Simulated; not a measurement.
**A two-dimensional sheet of TaO₂ of the 1H type: a line through an energy map**

Aim: follow the energy of a two-dimensional sheet of TaO₂ of the 1H type (3 atoms in the cell) along one coordinate, lattice constant a of the sheet (both vectors scaled alike), with the other held at thickness: height of O2 above O3, all heights scaled alike = 2.366 Å.

Program: an electronic-structure code. Level of theory: DFT PBE+D3(BJ), scalar-relativistic, plane waves, PAW. These are calculated values, not measurements.

18 further runs of the same task are left out: 18 set aside as unsound or not needed.

### 1 The system as given

Symmetry: P-6m2, No. 187, hexagonal system. Conventional cell: a = 2.788 Å, b = 2.788 Å, c = 32.000 Å, α = 90.00°, β = 90.00°, γ = 120.00°. Ta (site symmetry -6m2) has 6 O at 2.00 Å as nearest neighbours. O (site symmetry 3m) has 3 Ta at 2.00 Å as nearest neighbours.

Structure file:

```cif
data_structure
_symmetry_space_group_name_H-M 'P-6m2'
_symmetry_Int_Tables_number 187
_cell_length_a 2.7880
_cell_length_b 2.7880
_cell_length_c 32.0000
_cell_angle_alpha 90.000
_cell_angle_beta 90.000
_cell_angle_gamma 120.000
_cell_volume 215.41
loop_
_atom_site_label
_atom_site_type_symbol
_atom_site_symmetry_multiplicity
_atom_site_Wyckoff_symbol
_atom_site_fract_x
_atom_site_fract_y
_atom_site_fract_z
_atom_site_occupancy
Ta1 Ta 1 b 0.00000 0.00000 0.50000 1
O1 O 2 h 0.33333 0.66667 0.53697 1
```

This is the geometry of the first run shown, built on a cell relaxed beforehand with the same method.

### 2 What is varied

Atoms count from 1 in the order of the input.

The lattice constant and the thickness of a sheet are varied, nothing relaxed.

First coordinate, lattice constant a of the sheet (both vectors scaled alike): 7 values from 2.788 to 3.144 Å. Second coordinate, thickness: height of O2 above O3, all heights scaled alike: 7 values from 2.181 to 2.550 Å.

Nothing else is relaxed. Points are written as (first, second).

### 3 Point (2.788 Å, 2.366 Å)

The sheet is isolated along c: the input cuts the Coulomb interaction between periodic copies.

The input, input.yaml:

```yaml
crystal:
  lattice:
    - [2.788, 0.0, 0.0]
    - [-1.394, 2.4144788258, 0.0]
    - [0.0, 0.0, 32.0]
  atoms:
    - { symbol: Ta, position: [0.0, 0.0, 0.5] }
    - { symbol: O, position: [0.3333333333, 0.6666666667, 0.53696875] }
    - { symbol: O, position: [0.3333333333, 0.6666666667, 0.46303125] }
  periodic: [true, true, false]
basis:
  ecutwfc: 420
kpoints:
  mp_grid: { grid: [18, 18, 1] }
hamiltonian:
  xc: pbe
  pseudopotentials: { kind: paw, paw: { folder: soft_1 } }
  dispersion: d3bj
scf:
  occupations: { method: gaussian, width: 0.1 }
output:
  forces: true
  stress: true
  eigenvalues: true
```

The run is started by

```bash
dft run input.yaml --threads 1 --pin off --max-ram 3072MiB --backend cpu --events-out ev --progress --plain --runs-dir out
```

Log (excerpt; [...] marks lines left out):

```text
Warning: RAYON_NUM_THREADS=1 ignored (pool sized by the plan → 1); use --threads N
[...]
Pseudopotentials: kind: paw
Pseudopotential: Ta, paw, valence charge 13, recommended cutoff 420 eV (normal), <dir>
Pseudopotential: O, paw, valence charge 6, recommended cutoff 420 eV (normal), <dir>
Functional definition: PBE
[...]
Crystal: 3 atoms, lattice volume = 215.410 Å³
Basis set: ecut = 420 eV, 4235 PW (Γ), exchange–correlation on 40×40×432 points (8 copies of the dense FFT grid, shifted against one another)
Bands: 17, of which v1, the nominal top of the filled ones, is band 13 counted from 1 (12 counted from 0)
Symmetry: 12 space group operations
Space group: P-6m2 (ITA 187), of the structure as read, at distance tolerance 6.0e-5 Å
k-points: 37 of 324 (time reversal used)
[...]
SCF iter   1: F=—  HF=-11072.455314 eV  |F-HF|=—  |Δ(HF+E_count)|=         —  Δρ=6.94e-2  dr2=1.02e1  ethr=3.10e-3  ⟨swp⟩=13.4  Hψ=5694  notcnv=0
[...]
SCF iter   9: F=-11069.867098 eV  HF=-11069.867097 eV  |F-HF|=7.18e-7  |Δ(HF+E_count)|=   6.05e-6  Δρ=5.48e-6  dr2=4.16e-8  ethr=4.00e-10  ⟨swp⟩=18.0  Hψ=5871  notcnv=0
[...]
SCF converged after 9 iterations
Free energy (F): -11069.867098 eV
[...]
E sigma→0 (E₀):  -11069.860755 eV
Entropy (-TS):   -0.012686 eV (-4.229 meV/atom)
Fermi energy:    -6.838192 eV
[...]
--- Forces (eV/Å), atoms counted from 1 ---
  atom   1  Ta     0.00000000    -0.00000000     0.00000000
  atom   2  O     -0.00000000    -0.00000000     1.72105117
  atom   3  O     -0.00000000    -0.00000000    -1.72105117
[...]
--- 2D stress c σ (N/m, compression-positive) ---
       25.972528       0.000000       0.000000
       -0.000000      25.972528       0.000000
        0.000000       0.000000       0.000000
  P = ½ c Tr σ = 25.9725 N/m
--- Band table (eV; the first three rows and the last of 37) ---
  k-point 0: bands = ["-74.7139", "-41.6796", "-40.6846", "-40.6846", "-27.3089", "-24.7381", "-14.3029", "-11.9858", "-11.9858", "-10.5150", "-10.5150", "-9.5977", "-5.0585", "-2.6049", "-2.6049", "-2.0825", "-1.2059"]
[...]
```

It took 12 s on 1 thread of Arm Neoverse V2, shared host; peak memory 0.42 GiB.

Read from this run: work function 6.84 eV.

### 4 Point (2.966 Å, 2.366 Å)

Changes to input.yaml since step 3:

```diff
@@ -2,4 +2,4 @@
   lattice:
-    - [2.788, 0.0, 0.0]
-    - [-1.394, 2.4144788258, 0.0]
+    - [2.966, 0.0, 0.0]
+    - [-1.483, 2.5686313476, 0.0]
     - [0.0, 0.0, 32.0]
```

The run is started by

```bash
dft run input.yaml --threads 1 --pin off --max-ram 3072MiB --backend cpu --events-out ev --progress --plain --runs-dir out
```

Log (excerpt; [...] marks lines left out):

```text
Warning: RAYON_NUM_THREADS=1 ignored (pool sized by the plan → 1); use --threads N
[...]
Pseudopotentials: kind: paw
Pseudopotential: Ta, paw, valence charge 13, recommended cutoff 420 eV (normal), <dir>
Pseudopotential: O, paw, valence charge 6, recommended cutoff 420 eV (normal), <dir>
Functional definition: PBE
[...]
Crystal: 3 atoms, lattice volume = 243.794 Å³
Basis set: ecut = 420 eV, 4691 PW (Γ), exchange–correlation on 40×40×432 points (8 copies of the dense FFT grid, shifted against one another)
Bands: 17, of which v1, the nominal top of the filled ones, is band 13 counted from 1 (12 counted from 0)
Symmetry: 12 space group operations
Space group: P-6m2 (ITA 187), of the structure as read, at distance tolerance 6.2e-5 Å
k-points: 37 of 324 (time reversal used)
[...]
SCF iter   1: F=—  HF=-11073.517026 eV  |F-HF|=—  |Δ(HF+E_count)|=         —  Δρ=6.77e-2  dr2=1.23e1  ethr=3.10e-3  ⟨swp⟩=12.1  Hψ=5268  notcnv=0
[...]
SCF iter  10: F=-11070.512479 eV  HF=-11070.512479 eV  |F-HF|=3.85e-7  |Δ(HF+E_count)|=   1.28e-6  Δρ=3.11e-6  dr2=7.59e-9  ethr=4.00e-10  ⟨swp⟩=15.4  Hψ=4925  notcnv=0
[...]
SCF converged after 10 iterations
Free energy (F): -11070.512479 eV
[...]
E sigma→0 (E₀):  -11070.503589 eV
Entropy (-TS):   -0.017780 eV (-5.927 meV/atom)
Fermi energy:    -6.795028 eV
[...]
--- Forces (eV/Å), atoms counted from 1 ---
  atom   1  Ta    -0.00000000     0.00000000    -0.00000000
  atom   2  O      0.00000000     0.00000000    -0.00564803
  atom   3  O      0.00000000     0.00000000     0.00564803
[...]
--- 2D stress c σ (N/m, compression-positive) ---
       -0.046870       0.000000       0.000000
        0.000000      -0.046870       0.000000
        0.000000       0.000000       0.000000
  P = ½ c Tr σ = -0.0469 N/m
--- Band table (eV; the first three rows and the last of 37) ---
  k-point 0: bands = ["-75.2281", "-41.9277", "-41.3315", "-41.3315", "-26.6493", "-24.5786", "-13.5163", "-11.7718", "-11.7718", "-10.4138", "-10.4138", "-9.0741", "-4.9780", "-3.3249", "-2.9471", "-2.9471", "-2.1998"]
[...]
```

Run time: 13 s. Hardware: 1 thread of Arm Neoverse V2, shared host; peak memory 0.44 GiB.

From the log: work function 6.80 eV.

### 5 The run at (3.025 Å, 2.366 Å)

Changes to input.yaml since step 4:

```diff
@@ -2,4 +2,4 @@
   lattice:
-    - [2.966, 0.0, 0.0]
-    - [-1.483, 2.5686313476, 0.0]
+    - [3.025, 0.0, 0.0]
+    - [-1.5125, 2.6197268464, 0.0]
     - [0.0, 0.0, 32.0]
```

The run is started by

```bash
dft run input.yaml --threads 1 --pin off --max-ram 3072MiB --backend cpu --events-out ev --progress --plain --runs-dir out
```

Log (excerpt; [...] marks lines left out):

```text
Warning: RAYON_NUM_THREADS=1 ignored (pool sized by the plan → 1); use --threads N
[...]
Pseudopotentials: kind: paw
Pseudopotential: Ta, paw, valence charge 13, recommended cutoff 420 eV (normal), <dir>
Pseudopotential: O, paw, valence charge 6, recommended cutoff 420 eV (normal), <dir>
Functional definition: PBE
[...]
Crystal: 3 atoms, lattice volume = 253.590 Å³
Basis set: ecut = 420 eV, 4871 PW (Γ), exchange–correlation on 48×48×432 points (8 copies of the dense FFT grid, shifted against one another)
Bands: 17, of which v1, the nominal top of the filled ones, is band 13 counted from 1 (12 counted from 0)
Symmetry: 12 space group operations
Space group: P-6m2 (ITA 187), of the structure as read, at distance tolerance 6.3e-5 Å
k-points: 37 of 324 (time reversal used)
[...]
SCF iter   1: F=—  HF=-11073.622384 eV  |F-HF|=—  |Δ(HF+E_count)|=         —  Δρ=6.73e-2  dr2=1.30e1  ethr=3.10e-3  ⟨swp⟩=12.1  Hψ=5104  notcnv=0
[...]
SCF iter  10: F=-11070.452979 eV  HF=-11070.452978 eV  |F-HF|=3.10e-7  |Δ(HF+E_count)|=   1.41e-6  Δρ=2.23e-6  dr2=4.49e-9  ethr=4.00e-10  ⟨swp⟩=15.0  Hψ=4614  notcnv=0
[...]
SCF converged after 10 iterations
Free energy (F): -11070.452979 eV
[...]
E sigma→0 (E₀):  -11070.444774 eV
Entropy (-TS):   -0.016410 eV (-5.470 meV/atom)
Fermi energy:    -6.769628 eV
[...]
--- Forces (eV/Å), atoms counted from 1 ---
  atom   1  Ta     0.00000000    -0.00000000     0.00000000
  atom   2  O      0.00000000    -0.00000000    -0.36494798
  atom   3  O      0.00000000    -0.00000000     0.36494798
[...]
--- 2D stress c σ (N/m, compression-positive) ---
       -5.981060       0.000000       0.000000
       -0.000000      -5.981060       0.000000
        0.000000       0.000000       0.000000
  P = ½ c Tr σ = -5.9811 N/m
--- Band table (eV; the first three rows and the last of 37) ---
  k-point 0: bands = ["-75.4006", "-42.0389", "-41.5210", "-41.5210", "-26.4313", "-24.4895", "-13.2664", "-11.6855", "-11.6855", "-10.3542", "-10.3542", "-8.9036", "-4.9853", "-3.6703", "-3.0622", "-3.0622", "-2.4883"]
[...]
```

Wall time 14 s (1 thread of Arm Neoverse V2, shared host); peak memory 0.47 GiB.

This gives work function 6.77 eV.

### 6 Point (3.084 Å, 2.366 Å)

Changes to input.yaml since step 5:

```diff
@@ -2,4 +2,4 @@
   lattice:
-    - [3.025, 0.0, 0.0]
-    - [-1.5125, 2.6197268464, 0.0]
+    - [3.084, 0.0, 0.0]
+    - [-1.542, 2.6708223453, 0.0]
     - [0.0, 0.0, 32.0]
```

The run is started by

```bash
dft run input.yaml --threads 1 --pin off --max-ram 3072MiB --backend cpu --events-out ev --progress --plain --runs-dir out
```

Log (excerpt; [...] marks lines left out):

```text
Warning: RAYON_NUM_THREADS=1 ignored (pool sized by the plan → 1); use --threads N
[...]
Pseudopotentials: kind: paw
Pseudopotential: Ta, paw, valence charge 13, recommended cutoff 420 eV (normal), <dir>
Pseudopotential: O, paw, valence charge 6, recommended cutoff 420 eV (normal), <dir>
Functional definition: PBE
[...]
Crystal: 3 atoms, lattice volume = 263.578 Å³
Basis set: ecut = 420 eV, 5135 PW (Γ), exchange–correlation on 48×48×432 points (8 copies of the dense FFT grid, shifted against one another)
Bands: 17, of which v1, the nominal top of the filled ones, is band 13 counted from 1 (12 counted from 0)
Symmetry: 12 space group operations
Space group: P-6m2 (ITA 187), of the structure as read, at distance tolerance 6.4e-5 Å
k-points: 37 of 324 (time reversal used)
[...]
SCF iter   1: F=—  HF=-11073.632834 eV  |F-HF|=—  |Δ(HF+E_count)|=         —  Δρ=6.70e-2  dr2=1.38e1  ethr=3.10e-3  ⟨swp⟩=11.5  Hψ=4923  notcnv=0
[...]
SCF iter  10: F=-11070.286965 eV  HF=-11070.286965 eV  |F-HF|=1.24e-7  |Δ(HF+E_count)|=   6.93e-7  Δρ=1.78e-6  dr2=3.09e-9  ethr=4.00e-10  ⟨swp⟩=14.6  Hψ=4548  notcnv=0
[...]
SCF converged after 10 iterations
Free energy (F): -11070.286965 eV
[...]
E sigma→0 (E₀):  -11070.279264 eV
Entropy (-TS):   -0.015401 eV (-5.134 meV/atom)
Fermi energy:    -6.744576 eV
[...]
--- Forces (eV/Å), atoms counted from 1 ---
  atom   1  Ta    -0.00000000    -0.00000000    -0.00000000
  atom   2  O     -0.00000000    -0.00000000    -0.63600351
  atom   3  O     -0.00000000    -0.00000000     0.63600351
[...]
--- 2D stress c σ (N/m, compression-positive) ---
      -10.882239       0.000000       0.000000
        0.000000     -10.882239       0.000000
        0.000000       0.000000       0.000000
  P = ½ c Tr σ = -10.8822 N/m
--- Band table (eV; the first three rows and the last of 37) ---
  k-point 0: bands = ["-75.5704", "-42.1563", "-41.7005", "-41.7005", "-26.2167", "-24.3892", "-13.0236", "-11.5943", "-11.5943", "-10.2862", "-10.2862", "-8.7371", "-5.0082", "-3.9852", "-3.1796", "-3.1796", "-2.7595"]
[...]
```

Run time: 14 s. Hardware: 1 thread of Arm Neoverse V2, shared host; peak memory 0.47 GiB.

Read from this run: work function 6.74 eV.

### 7 Point (3.144 Å, 2.366 Å)

Changes to input.yaml since step 6:

```diff
@@ -2,4 +2,4 @@
   lattice:
-    - [3.084, 0.0, 0.0]
-    - [-1.542, 2.6708223453, 0.0]
+    - [3.144, 0.0, 0.0]
+    - [-1.572, 2.7227838695, 0.0]
     - [0.0, 0.0, 32.0]
@@ -24 +24,5 @@
   eigenvalues: true
+  write_density: true
+  write_potential: true
+  elf: true
+  volumetric_format: npy
```

The run is started by

```bash
dft run input.yaml --threads 1 --pin off --max-ram 3072MiB --backend cpu --events-out ev --progress --plain --runs-dir out
```

Log (excerpt; [...] marks lines left out):

```text
Warning: RAYON_NUM_THREADS=1 ignored (pool sized by the plan → 1); use --threads N
[...]
Pseudopotentials: kind: paw
Pseudopotential: Ta, paw, valence charge 13, recommended cutoff 420 eV (normal), <dir>
Pseudopotential: O, paw, valence charge 6, recommended cutoff 420 eV (normal), <dir>
Functional definition: PBE
[...]
Crystal: 3 atoms, lattice volume = 273.934 Å³
Basis set: ecut = 420 eV, 5315 PW (Γ), exchange–correlation on 48×48×432 points (8 copies of the dense FFT grid, shifted against one another)
Bands: 17, of which v1, the nominal top of the filled ones, is band 13 counted from 1 (12 counted from 0)
Symmetry: 12 space group operations
Space group: P-6m2 (ITA 187), of the structure as read, at distance tolerance 6.5e-5 Å
k-points: 37 of 324 (time reversal used)
[...]
SCF iter   1: F=—  HF=-11073.560761 eV  |F-HF|=—  |Δ(HF+E_count)|=         —  Δρ=6.67e-2  dr2=1.47e1  ethr=3.10e-3  ⟨swp⟩=11.0  Hψ=4784  notcnv=0
[...]
SCF iter  10: F=-11070.024613 eV  HF=-11070.024613 eV  |F-HF|=8.87e-8  |Δ(HF+E_count)|=   3.61e-7  Δρ=1.53e-6  dr2=2.77e-9  ethr=4.00e-10  ⟨swp⟩=22.1  Hψ=7651  notcnv=0
[...]
WARN: The input density's exchange-correlation potential varies sharply where the density is thin. Do not read a vacuum level from v_tot or v_xc, or from such a field of the output density. On a cell that repeats whose density bears no net charge and no dipole along the vacuum's axis use [...]
SCF converged after 10 iterations
Free energy (F): -11070.024613 eV
[...]
E sigma→0 (E₀):  -11070.017123 eV
Entropy (-TS):   -0.014980 eV (-4.993 meV/atom)
Fermi energy:    -6.719378 eV
[...]
--- Forces (eV/Å), atoms counted from 1 ---
  atom   1  Ta     0.00000000     0.00000000     0.00000000
  atom   2  O     -0.00000000     0.00000000    -0.83873887
  atom   3  O     -0.00000000     0.00000000     0.83873887
[...]
--- 2D stress c σ (N/m, compression-positive) ---
      -14.942862      -0.000000       0.000000
       -0.000000     -14.942862       0.000000
        0.000000       0.000000       0.000000
  P = ½ c Tr σ = -14.9429 N/m
--- Band table (eV; the first three rows and the last of 37) ---
  k-point 0: bands = ["-75.7366", "-42.2778", "-41.8713", "-41.8713", "-26.0022", "-24.2783", "-12.7836", "-11.4966", "-11.4966", "-10.2083", "-10.2083", "-8.5717", "-5.0460", "-4.2736", "-3.2994", "-3.2994", "-3.0174"]
[...]
```

Run time: 20 s. Hardware: 1 thread of Arm Neoverse V2, shared host; peak memory 0.48 GiB.

Read from this run: work function 6.72 eV.

Density in a lattice plane of the grid's cell (edges 3.14 and 32.00 Å, at 0.667 of the third edge), which holds O.

Ten even steps from '0' (0.00 e/Å³) to '9' (4.02 e/Å³):
```
000000
000000
000000
000000
000000
000000
000000
000000
039300
100012
039300
000000
000000
000000
000000
000000
000000
000000
000000
000000
```
Columns run along the first of these edges and rows up along the second, over one cell in 6 and 20 even steps from the bottom left corner. Atoms in the plane (fractional): O at (0.33, 0.54), O at (0.33, 0.46).

ELF in the same plane.

Values, 12 rows by 6 columns:
```
0.00 0.00 0.00 0.00 0.00 0.00
0.00 0.00 0.00 0.00 0.00 0.00
0.00 0.00 0.00 0.00 0.00 0.00
0.00 0.00 0.00 0.00 0.00 0.00
0.04 0.25 0.37 0.26 0.05 0.00
0.22 0.11 0.10 0.12 0.20 0.47
0.04 0.25 0.37 0.26 0.05 0.00
0.00 0.00 0.00 0.00 0.00 0.00
0.00 0.00 0.00 0.00 0.00 0.00
0.00 0.00 0.00 0.00 0.00 0.00
0.00 0.00 0.00 0.00 0.00 0.00
0.00 0.00 0.00 0.00 0.00 0.00
```
Columns run along the first of these edges and rows up along the second, over one cell in 6 and 12 even steps from the bottom left corner. Atoms in the plane (fractional): O at (0.33, 0.54), O at (0.33, 0.46).

Both are smooth fields of the valence electrons: close to the nuclei they are not physical.

Outside the cores ELF peaks at 0.88 beside O, off the lines to its neighbours, 0.6 Å from O; 0.58 between the atoms, 1.7 Å from Ta.

### 8 What came out

```
lattice constant a of the sheet (both vectors scaled alike) (Å)  step  energy (meV/atom)  slope (meV/atom per Å)  work function of the top face (eV)
                                                          2.788     3                215                   −2609                               6.838
                                                          2.847     –                 91                   −1615                               6.838
                                                          2.906     –                 22                    −754                               6.820
                                                          2.966     4                  0                       5                               6.795
                                                          3.025     5                 20                     652                               6.770
                                                          3.084     6                 75                    1209                               6.745
                                                          3.144     7                163                    1693                               6.719
```

Energies count from the lowest point of the line. Rows without a step come from runs not printed here or follow by symmetry. Slopes come from the forces (and the stress, where the cell changes), not from differences of energies.

**Reading.** Along the line the energy is lowest at 2.966 Å. Energies and slopes round the minimum, fitted together, put the minimum at 2.9655 Å, with a curvature of about 12000 meV/atom per Å². The highest point computed, at 2.788 Å, lies 215 meV/atom above the lowest. This is one cut through a surface in two coordinates; it holds the lowest point sampled, which need not be a minimum. Spin-orbit coupling is left out for Ta. The final runs have no spin polarisation, so no magnetic state was tried and one may lie lower.
